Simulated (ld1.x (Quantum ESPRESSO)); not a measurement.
**An ultrasoft potential for nickel, from input to tests**

Task: generate the file, and judge it by its errors in other configurations, its logarithmic derivatives, its ghosts and its cutoff.

The numbers are computed with ld1.x (Quantum ESPRESSO) 7.5 (PBEsol, scalar-relativistic, spin-unpolarised reference atom).

### 1 The design

Typed settings, in words:

```
element                 : nickel (Ni, Z = 28)
type                    : ultrasoft
frozen core             : [Ne]
valence charge          : 18
reference configuration : 3s2 3p6 3d8 4s2 4p0
partial waves           : 3s (bound): rcut 1.30, rcutus 1.50 bohr; 4s (bound): rcut 1.30, rcutus 1.50 bohr; 3p (bound): rcut 1.10, rcutus 1.15 bohr; 4p (bound, empty): rcut 1.10, rcutus 1.15 bohr; 3d (bound): rcut 0.95, rcutus 1.20 bohr; 3d channel at 1.7 Ry: rcut 0.95, rcutus 1.20 bohr; 4f channel at 0.45 Ry: rcut 0.85, rcutus 1.15 bohr; 4f channel at 1.1 Ry: rcut 0.85, rcutus 1.15 bohr
local potential         : all-electron potential smoothed inside 1.15 bohr (lloc = -1)
core correction         : Bessel-smoothed model core, default radius (core density twice the valence density)
augmentation charge     : PSQ, inside the norm-conserving radii
```

An earlier all-electron run gives the scale for the radii.

All-electron outer shells of the reference configuration (PBEsol, scalar-relativistic, ld1.x):

| shell | level (eV) | outermost node (bohr) | outermost maximum (bohr) |
| --- | --- | --- | --- |
| 2s | -980.86 | 0.07 | 0.21 |
| 2p | -844.17 | – | 0.16 |
| 3s | -110.78 | 0.30 | 0.64 |
| 3p | -71.25 | 0.27 | 0.65 |
| 3d | -8.90 | – | 0.63 |
| 4s | -5.66 | 0.92 | 2.24 |
| 4p | -1.19 | 1.00 | 3.14 |

### 2 Generation

Ni.in reads:

```
 &input
   title='Ni', zed=28., rel=1, dft='PBESOL', iswitch=3,
   config='[Ar] 3d8 4s2 4p0 4f-2',
   nld=4, rlderiv=1.65, eminld=-10.0, emaxld=5.0, deld=0.04
 /
 &inputp
   pseudotype=3, tm=.true., lloc=-1, rcloc=1.15,
   nlcc=.true., new_core_ps=.true.,
   which_augfun='PSQ', rmatch_augfun_nc=.true.,
   file_pseudopw='Ni.UPF', file_wfcaegen='ae.wfc', file_wfcncgen='nc.wfc', file_beta='beta', file_chi='chi', file_wfcusgen='us.wfc'
 /
8
3S  1  0   2.00   0.00  1.30  1.50  0.0
4S  2  0   2.00   0.00  1.30  1.50  0.0
3P  2  1   6.00   0.00  1.10  1.15  0.0
4P  3  1   0.00   0.00  1.10  1.15  0.0
3D  3  2   8.00   0.00  0.95  1.20  0.0
3D  3  2   0.00   1.70  0.95  1.20  0.0
4F  4  3  -2.00   0.45  0.85  1.15  0.0
4F  4  3  -2.00   1.10  0.85  1.15  0.0
 &test
   configts(1)='3s2 3p6 3d8 4s2 4p0'
 /
```

The run is started by

```sh
$ ld1.x < Ni.in > Ni.out
```

The output, Ni.out (without the banner and most projector matrices):

```text
     Program LD1 v.7.5
     --------------------------- All-electron run ----------------------------

     Ni
     scalar relativistic calculation

     atomic number is 28.00
     dft =PBESOL   lsd =0 sic =0 latt =0  beta=0.20 tr2=1.0E-14
     Exchange-correlation= PBESOL
                           (   1   4  10   8   0   0   0)
     mesh =1195 r(mesh) =  98.77016 a.u. xmin = -7.00 dx = 0.01250
     1 Ry =  13.60569312 eV, c = 137.03599908

     n l     nl                  e(Ry)          e(Ha)          e(eV)
     1 0     1S 1( 2.00)      -603.0081      -301.5041     -8204.3437
     2 0     2S 1( 2.00)       -72.0919       -36.0459      -980.8602
     2 1     2P 1( 6.00)       -62.0452       -31.0226      -844.1684
     3 0     3S 1( 2.00)        -8.1420        -4.0710      -110.7772
     3 1     3P 1( 6.00)        -5.2371        -2.6186       -71.2545
     3 2     3D 1( 8.00)        -0.6542        -0.3271        -8.9004
     4 0     4S 1( 2.00)        -0.4162        -0.2081        -5.6621
     4 1     4P 1( 0.00)        -0.0876        -0.0438        -1.1922

     final scf error:  5.1E-15 reached in  39 iterations

     Etot =   -3038.473244 Ry,   -1519.236622 Ha,  -41340.534517 eV

     Ekin =    3080.334450 Ry,    1540.167225 Ha,   41910.085242 eV
     Encl =   -7295.645835 Ry,   -3647.822917 Ha,  -99262.318363 eV
     Eh   =    1300.641018 Ry,     650.320509 Ha,   17696.122551 eV
     Exc  =    -123.802877 Ry,     -61.901438 Ha,   -1684.423945 eV

     normalization and overlap integrals

     s(1S/1S) =  1.000000  <r> =   0.0541  <r2> =    0.0039  r(max) =   0.0353
     s(2S/2S) =  1.000000  <r> =   0.2451  <r2> =    0.0709  r(max) =   0.2055
     s(2P/2P) =  1.000000  <r> =   0.2154  <r2> =    0.0570  r(max) =   0.1641
     s(3S/3S) =  1.000000  <r> =   0.7406  <r2> =    0.6339  r(max) =   0.6410
     s(3P/3P) =  1.000000  <r> =   0.7790  <r2> =    0.7171  r(max) =   0.6491
     s(3D/3D) =  1.000000  <r> =   1.0113  <r2> =    1.3894  r(max) =   0.6252
     s(4S/4S) =  1.000000  <r> =   2.7945  <r2> =    9.1358  r(max) =   2.2374
     s(4P/4P) =  1.000000  <r> =   4.3319  <r2> =   22.9842  r(max) =   3.1355

     ------------------------ End of All-electron run ------------------------

     --------------------- Generating US pseudopotential ---------------------

      Generating local potential from pseudized AE potential:
      Matching radius rcloc =   1.1500

      Local pseudo, rcloc= 1.153 Estimated cut-off energy=    18.71 Ry

      Computing core charge for nlcc:

       r > 0.35 : true rho core
      Core charge pseudized with two Bessel functions
      Integrated core pseudo-charge :   7.37
      Wfc-us  3S rcutus= 1.519  Estimated cut-off energy=    24.62 Ry
      Wfc-us  4S rcutus= 1.519  Estimated cut-off energy=    50.82 Ry
      Wfc-us  3P rcutus= 1.153  Estimated cut-off energy=    62.24 Ry
      Wfc-us  4P rcutus= 1.153  Estimated cut-off energy=   110.80 Ry
      Wfc-us  3D rcutus= 1.213  Estimated cut-off energy=    78.42 Ry
      Wfc-us  3D rcutus= 1.213  Estimated cut-off energy=   112.74 Ry
      Wfc-us  4F rcutus= 1.153  Estimated cut-off energy=   104.83 Ry
      Wfc-us  4F rcutus= 1.153  Estimated cut-off energy=   105.31 Ry

     Q pseudized with Bessel functions
     Expected ecutrho=     722.9616 due to l1=  1   l2=  3

     ------------------- End of pseudopotential generation -------------------

     [... the all-electron block is printed once more ...]


     Computing logarithmic derivative in   1.64718
     Computing logarithmic derivative in   1.64718
     Computing the partial wave expansion
     R is outside the sphere for l=    0 j= 0.00
     R is outside the sphere for l=    0 j= 0.00
     R is outside the sphere for l=    1 j= 0.00
     R is outside the sphere for l=    1 j= 0.00
     R is outside the sphere for l=    2 j= 0.00
     R is outside the sphere for l=    2 j= 0.00
     R is outside the sphere for l=    3 j= 0.00
     R is outside the sphere for l=    3 j= 0.00

     ---------------------- Testing the pseudopotential ----------------------

     Ni
     scalar relativistic calculation

     atomic number is 28.00   valence charge is 18.00
     dft =PBESOL   lsd =0 sic =0 latt =0  beta=0.20 tr2=1.0E-14
     mesh =1195 r(mesh) =  98.77016 xmin = -7.00 dx = 0.01250

     n l     nl             e AE (Ry)        e PS (Ry)    De AE-PS (Ry)
     1 0     3S   1( 2.00)       -8.14198       -8.14193       -0.00005
     2 1     3P   1( 6.00)       -5.23711       -5.23707       -0.00004
     3 2     3D   1( 8.00)       -0.65417       -0.65415       -0.00003
     2 0     4S   1( 2.00)       -0.41616       -0.41615       -0.00001
     3 1     4P   1( 0.00)       -0.08762       -0.08762       -0.00001

     eps = 9.8E-15  iter =  6

     Etot =   -3038.473244 Ry,   -1519.236622 Ha,  -41340.534517 eV
     Etotps =  -385.146550 Ry,    -192.573275 Ha,   -5240.185768 eV

     Ekin =     109.515827 Ry,      54.757913 Ha,    1490.038728 eV
     Encl =    -743.688297 Ry,    -371.844149 Ha,  -10118.394752 eV
     Ehrt =     299.317444 Ry,     149.658722 Ha,    4072.421287 eV
     Ecxc =     -79.055685 Ry,     -39.527843 Ha,   -1075.607392 eV
     (Ecc =     -41.036022 Ry,     -20.518011 Ha,    -558.323525 eV)
     Epseu=      28.764162 Ry,      14.382081 Ha,     391.356361 eV

     ---------------------- End of pseudopotential test ----------------------
```

Wall time 2.1 s (1 thread of Neoverse-V1, shared host). This counts the later configuration tests of the new file too.

All-electron and pseudo partial waves u(r) = r·R(r), from the program's wave files:

| r (bohr) | 4p AE | 4p PS | 3s AE | 3s PS |
| --- | --- | --- | --- | --- |
| 0.075 | 0.0757 | -0.0115 | -0.0593 | 0.1860 |
| 0.150 | 0.0951 | -0.0436 | -0.6720 | 0.3651 |
| 0.225 | 0.0410 | -0.0894 | -0.5177 | 0.5308 |
| 0.300 | -0.0355 | -0.1390 | -0.0015 | 0.6773 |
| 0.375 | -0.1020 | -0.1826 | 0.5326 | 0.7999 |
| 0.450 | -0.1462 | -0.2118 | 0.9366 | 0.8952 |
| 0.525 | -0.1666 | -0.2219 | 1.1806 | 0.9610 |
| 0.600 | -0.1667 | -0.2123 | 1.2859 | 0.9971 |
| 0.675 | -0.1513 | -0.1860 | 1.2897 | 1.0042 |
| 0.750 | -0.1251 | -0.1481 | 1.2274 | 0.9849 |
| 0.825 | -0.0918 | -0.1045 | 1.1274 | 0.9426 |
| 0.900 | -0.0544 | -0.0597 | 1.0095 | 0.8817 |
| 0.975 | -0.0150 | -0.0164 | 0.8872 | 0.8071 |
| 1.050 | 0.0249 | 0.0247 | 0.7688 | 0.7239 |
| 1.125 | 0.0642 | 0.0642 | 0.6588 | 0.6371 |
| 1.200 | 0.1022 | 0.1022 | 0.5598 | 0.5513 |
| 1.275 | 0.1386 | 0.1386 | 0.4724 | 0.4700 |
| 1.350 | 0.1730 | 0.1730 | 0.3964 | 0.3961 |
| 1.425 | 0.2053 | 0.2053 | 0.3310 | 0.3311 |
| 1.500 | 0.2355 | 0.2355 | 0.2754 | 0.2754 |
| 1.575 | 0.2636 | 0.2636 | 0.2284 | 0.2284 |
| 1.650 | 0.2896 | 0.2896 | 0.1890 | 0.1890 |
| 1.725 | 0.3135 | 0.3135 | 0.1559 | 0.1559 |
| 1.800 | 0.3356 | 0.3356 | 0.1285 | 0.1285 |
| 1.875 | 0.3558 | 0.3558 | 0.1056 | 0.1056 |
| 1.950 | 0.3742 | 0.3742 | 0.0867 | 0.0867 |

### 3 Configuration tests

Ni.test.in reads:

```
 &input
   title='Ni', zed=28., rel=1, dft='PBESOL', iswitch=2,
   config='[Ar] 3d8 4s2 4p0 4f-2'
 /
 &test
   file_pseudo='Ni.UPF', nconf=8,
   configts(1)='3s2 3p6 3d8 4s2 4p0',
   configts(2)='3s2 3p6 3d8 4s1 4p0',
   configts(3)='3s2 3p6 3d8 4s0 4p0',
   configts(4)='3s2 3p6 3d7 4s0 4p0',
   configts(5)='3s2 3p6 3d8.5 4s1.5 4p0',
   configts(6)='3s2 3p6 3d9 4s0 4p0',
   configts(7)='3s2 3p6 3d8 4s1 4p1',
   configts(8)='3s2 3p6 3d9 4s1 4p0'
 /
```

The run is started by

```sh
$ ld1.x < Ni.test.in > Ni.test.out
```

Ni.test.out, the pseudopotential blocks:

```text
     ---------------------- Testing the pseudopotential ----------------------

     Ni
     scalar relativistic calculation

     atomic number is 28.00   valence charge is 18.00
     dft =PBESOL   lsd =0 sic =0 latt =0  beta=0.20 tr2=1.0E-14
     mesh =1195 r(mesh) =  98.77016 xmin = -7.00 dx = 0.01250

     n l     nl             e AE (Ry)        e PS (Ry)    De AE-PS (Ry)
     1 0     3S   1( 2.00)       -8.14198       -8.14193       -0.00005
     2 1     3P   1( 6.00)       -5.23711       -5.23707       -0.00004
     3 2     3D   1( 8.00)       -0.65417       -0.65415       -0.00003
     2 0     4S   1( 2.00)       -0.41616       -0.41615       -0.00001
     3 1     4P   1( 0.00)       -0.08762       -0.08762       -0.00001

     eps = 2.0E-15  iter =  6

     Etot =   -3038.473244 Ry,   -1519.236622 Ha,  -41340.534517 eV
     Etotps =  -385.146547 Ry,    -192.573273 Ha,   -5240.185726 eV

     Ekin =     109.515829 Ry,      54.757915 Ha,    1490.038766 eV
     Encl =    -743.688296 Ry,    -371.844148 Ha,  -10118.394740 eV
     Ehrt =     299.317443 Ry,     149.658721 Ha,    4072.421273 eV
     Ecxc =     -79.055685 Ry,     -39.527843 Ha,   -1075.607392 eV
     (Ecc =     -41.036022 Ry,     -20.518011 Ha,    -558.323525 eV)
     Epseu=      28.764162 Ry,      14.382081 Ha,     391.356367 eV

     ---------------------- End of pseudopotential test ----------------------

     ---------------------- Testing the pseudopotential ----------------------

     Ni
     [...]
     n l     nl             e AE (Ry)        e PS (Ry)    De AE-PS (Ry)
     1 0     3S   1( 2.00)       -8.81180       -8.81233        0.00053
     2 1     3P   1( 6.00)       -5.90798       -5.90788       -0.00010
     3 2     3D   1( 8.00)       -1.31961       -1.31990        0.00028
     2 0     4S   1( 1.00)       -0.96845       -0.96846        0.00002
     3 1     4P   1( 0.00)       -0.55314       -0.55289       -0.00025

     eps = 2.7E-15  iter = 10

     Etot =   -3037.787020 Ry,   -1518.893510 Ha,  -41331.197968 eV
     Etotps =  -384.460261 Ry,    -192.230130 Ha,   -5230.848326 eV
     dEtot_ae =       0.686224 Ry
     dEtot_ps =       0.686286 Ry,   Delta E=      -0.000063 Ry

     [...]
     ---------------------- End of pseudopotential test ----------------------

     ---------------------- Testing the pseudopotential ----------------------

     Ni
     [...]
     n l     nl             e AE (Ry)        e PS (Ry)    De AE-PS (Ry)
     1 0     3S   1( 2.00)       -9.58546       -9.58757        0.00211
     2 1     3P   1( 6.00)       -6.68239       -6.68264        0.00025
     3 2     3D   1( 8.00)       -2.08291       -2.08401        0.00110
     2 0     4S   1( 0.00)       -1.57641       -1.57669        0.00028
     3 1     4P   1( 0.00)       -1.08772       -1.08683       -0.00089

     eps = 8.5E-15  iter = 11

     Etot =   -3036.518386 Ry,   -1518.259193 Ha,  -41313.937317 eV
     Etotps =  -383.191384 Ry,    -191.595692 Ha,   -5213.584384 eV
     dEtot_ae =       1.954858 Ry
     dEtot_ps =       1.955163 Ry,   Delta E=      -0.000304 Ry

     [...]
     ---------------------- End of pseudopotential test ----------------------

     ---------------------- Testing the pseudopotential ----------------------

     Ni
     [...]
     n l     nl             e AE (Ry)        e PS (Ry)    De AE-PS (Ry)
     1 0     3S   1( 2.00)      -11.04312      -11.05051        0.00739  !
     2 1     3P   1( 6.00)       -8.12347       -8.12637        0.00289
     3 2     3D   1( 7.00)       -3.45662       -3.45743        0.00082
     2 0     4S   1( 0.00)       -2.43992       -2.44228        0.00236
     3 1     4P   1( 0.00)       -1.84973       -1.84901       -0.00072

     eps = 9.5E-15  iter = 11

     Etot =   -3033.766837 Ry,   -1516.883419 Ha,  -41276.500594 eV
     Etotps =  -380.438491 Ry,    -190.219245 Ha,   -5176.129354 eV
     dEtot_ae =       4.706407 Ry
     dEtot_ps =       4.708056 Ry,   Delta E=      -0.001650 Ry

     [...]
     ---------------------- End of pseudopotential test ----------------------

     ---------------------- Testing the pseudopotential ----------------------

     Ni
     [...]
     n l     nl             e AE (Ry)        e PS (Ry)    De AE-PS (Ry)
     1 0     3S   1( 2.00)       -7.94228       -7.94207       -0.00022
     2 1     3P   1( 6.00)       -5.04274       -5.04200       -0.00074
     3 2     3D   1( 8.50)       -0.48586       -0.48592        0.00005
     2 0     4S   1( 1.50)       -0.37127       -0.37117       -0.00010
     3 1     4P   1( 0.00)       -0.06830       -0.06816       -0.00014

     eps = 8.8E-16  iter = 12

     Etot =   -3038.560536 Ry,   -1519.280268 Ha,  -41341.722182 eV
     Etotps =  -385.233886 Ry,    -192.616943 Ha,   -5241.374032 eV
     dEtot_ae =      -0.087292 Ry
     dEtot_ps =      -0.087339 Ry,   Delta E=       0.000047 Ry

     [...]
     ---------------------- End of pseudopotential test ----------------------

     ---------------------- Testing the pseudopotential ----------------------

     Ni
     [...]
     n l     nl             e AE (Ry)        e PS (Ry)    De AE-PS (Ry)
     1 0     3S   1( 2.00)       -8.37906       -8.37874       -0.00032
     2 1     3P   1( 6.00)       -5.48645       -5.48436       -0.00209
     3 2     3D   1( 9.00)       -0.95142       -0.95109       -0.00033
     2 0     4S   1( 0.00)       -0.83906       -0.83876       -0.00030
     3 1     4P   1( 0.00)       -0.46406       -0.46320       -0.00087

     eps = 9.1E-15  iter = 18

     Etot =   -3038.012846 Ry,   -1519.006423 Ha,  -41334.270486 eV
     Etotps =  -384.686345 Ry,    -192.343172 Ha,   -5233.924352 eV
     dEtot_ae =       0.460398 Ry
     dEtot_ps =       0.460202 Ry,   Delta E=       0.000195 Ry

     [...]
     ---------------------- End of pseudopotential test ----------------------

     ---------------------- Testing the pseudopotential ----------------------

     Ni
     [...]
     n l     nl             e AE (Ry)        e PS (Ry)    De AE-PS (Ry)
     1 0     3S   1( 2.00)       -8.28720       -8.28877        0.00157
     2 1     3P   1( 6.00)       -5.38274       -5.38305        0.00032
     3 2     3D   1( 8.00)       -0.79571       -0.79599        0.00029
     2 0     4S   1( 1.00)       -0.50666       -0.50699        0.00033
     3 1     4P   1( 1.00)       -0.15516       -0.15503       -0.00014

     eps = 9.3E-15  iter = 10

     Etot =   -3038.132919 Ry,   -1519.066460 Ha,  -41335.904168 eV
     Etotps =  -384.805986 Ry,    -192.402993 Ha,   -5235.552159 eV
     dEtot_ae =       0.340324 Ry
     dEtot_ps =       0.340561 Ry,   Delta E=      -0.000237 Ry

     [...]
     ---------------------- End of pseudopotential test ----------------------

     ---------------------- Testing the pseudopotential ----------------------

     Ni
     [...]
     n l     nl             e AE (Ry)        e PS (Ry)    De AE-PS (Ry)
     1 0     3S   1( 2.00)       -7.77052       -7.77021       -0.00032
     2 1     3P   1( 6.00)       -4.87533       -4.87382       -0.00150
     3 2     3D   1( 9.00)       -0.34286       -0.34259       -0.00027
     2 0     4S   1( 1.00)       -0.33024       -0.33011       -0.00014
     3 1     4P   1( 0.00)       -0.05116       -0.05095       -0.00021

     eps = 7.7E-15  iter = 15

     Etot =   -3038.591457 Ry,   -1519.295729 Ha,  -41342.142892 eV
     Etotps =  -385.264803 Ry,    -192.632402 Ha,   -5241.794683 eV
     dEtot_ae =      -0.118213 Ry
     dEtot_ps =      -0.118256 Ry,   Delta E=       0.000043 Ry

     [...]
     ---------------------- End of pseudopotential test ----------------------
```

The tests as a table, with energies relative to 3s2 3p6 3d8 4s2 4p0.

| valence configuration | charge | ΔE all-electron (eV) | error AE − PS (meV) |
| --- | --- | --- | --- |
| 3s2 3p6 3d8 4s1 4p0 | +1 | 9.337 | -0.9 |
| 3s2 3p6 3d8 4s0 4p0 | +2 | 26.597 | -4.1 |
| 3s2 3p6 3d7 4s0 4p0 | +3 | 64.034 | -22 |
| 3s2 3p6 3d8.5 4s1.5 4p0 | 0 | -1.188 | +0.6 |
| 3s2 3p6 3d9 4s0 4p0 | +1 | 6.264 | +2.7 |
| 3s2 3p6 3d8 4s1 4p1 | 0 | 4.630 | -3.2 |
| 3s2 3p6 3d9 4s1 4p0 | 0 | -1.608 | +0.6 |

### 4 Scattering by logarithmic derivatives

Taken from the files of the generation run. The phase is arctan(r·u′/u) with u = r·R, unwrapped, with energies in Ry. A pole is an energy at which the radial function vanishes at the test radius. The pseudo phase is shifted by a multiple of π to meet the all-electron one at the reference energy. Levels narrower than the energy grid can be missing from the poles. Left out: s, where the overlap operator is not positive , so their phases aren't trusted. The last column is the largest difference on the grid between −1 and +1 Ry.

| channel | radius (bohr) | reference (Ry) | poles AE | poles PS | window around the reference with phases within 0.05 rad (Ry) | largest difference near zero (rad) |
| --- | --- | --- | --- | --- | --- | --- |
| p | 1.65 | -0.09 | -4.92 | -4.92 | the whole range | 0.000 |
| d | 1.65 | -0.65 | 0.06 | 0.06 | the whole range | 0.000 |
| f | 1.65 | 0.45 | none | none | the whole range | 0.000 |

Phases (rad) along the scan:

| E (Ry) | p AE | p PS | f AE | f PS |
| --- | --- | --- | --- | --- |
| -10.00 | 1.356 | 1.356 | 1.403 | 1.403 |
| -9.52 | 1.348 | 1.348 | 1.400 | 1.400 |
| -9.04 | 1.339 | 1.339 | 1.396 | 1.396 |
| -8.56 | 1.327 | 1.327 | 1.393 | 1.393 |
| -8.08 | 1.314 | 1.313 | 1.389 | 1.389 |
| -7.60 | 1.295 | 1.295 | 1.385 | 1.385 |
| -7.12 | 1.269 | 1.269 | 1.381 | 1.381 |
| -6.64 | 1.227 | 1.226 | 1.377 | 1.377 |
| -6.16 | 1.134 | 1.134 | 1.372 | 1.372 |
| -5.68 | 0.709 | 0.708 | 1.367 | 1.367 |
| -5.20 | -1.344 | -1.344 | 1.361 | 1.361 |
| -4.72 | -1.640 | -1.640 | 1.355 | 1.355 |
| -4.24 | -1.723 | -1.723 | 1.349 | 1.349 |
| -3.76 | -1.768 | -1.768 | 1.341 | 1.341 |
| -3.28 | -1.800 | -1.800 | 1.334 | 1.334 |
| -2.80 | -1.829 | -1.829 | 1.325 | 1.325 |
| -2.32 | -1.857 | -1.857 | 1.315 | 1.315 |
| -1.84 | -1.887 | -1.887 | 1.305 | 1.305 |
| -1.36 | -1.920 | -1.920 | 1.293 | 1.293 |
| -0.88 | -1.959 | -1.959 | 1.279 | 1.279 |
| -0.40 | -2.007 | -2.007 | 1.263 | 1.263 |
| 0.08 | -2.068 | -2.068 | 1.245 | 1.245 |
| 0.56 | -2.148 | -2.148 | 1.224 | 1.224 |
| 1.04 | -2.259 | -2.259 | 1.198 | 1.198 |
| 1.52 | -2.420 | -2.421 | 1.167 | 1.167 |
| 2.00 | -2.659 | -2.662 | 1.128 | 1.129 |
| 2.48 | -3.002 | -3.008 | 1.079 | 1.079 |
| 2.96 | -3.408 | -3.418 | 1.014 | 1.014 |
| 3.44 | -3.770 | -3.781 | 0.925 | 0.925 |
| 3.92 | -4.029 | -4.040 | 0.797 | 0.797 |
| 4.40 | -4.203 | -4.213 | 0.606 | 0.606 |
| 4.88 | -4.322 | -4.332 | 0.319 | 0.317 |

### 5 Plane-wave convergence, by spherical Bessel functions

This step uses the generator's waves and projectors in a separate script. Basis: spherical Bessel functions vanishing at 20 bohr, q² up to the cutoff; potential fixed at the reference.

No cutoffs are read. The overlap operator is not positive in s (lowest eigenvalue -0.047), so the test is not defined there. The ghost test is not conclusive.

### 6 Summary of results

| quantity | value |
| --- | --- |
| cutoffs | not determined |
| bound ghosts | not determined |
| largest test error (AE − PS) | -22 meV, for 3s2 3p6 3d7 4s0 4p0 |
| largest phase difference near zero energy, channels read | 0.000 rad |
| lowest eigenvalue of the overlap (Bessel basis) | -0.047 (s) |
| density cutoff estimated by the generator | 723 Ry |

In words: The overlap operator is not positive definite in s, so a plane-wave run would break down once the basis is large enough. By total energies transferability is good: the largest error is 22 meV on 64.0 eV, for 3s2 3p6 3d7 4s0 4p0. No cutoffs are read. Ghosts could not be judged. Near zero energy the phases of the channels with partial waves that could be evaluated agree within 0.001 rad.
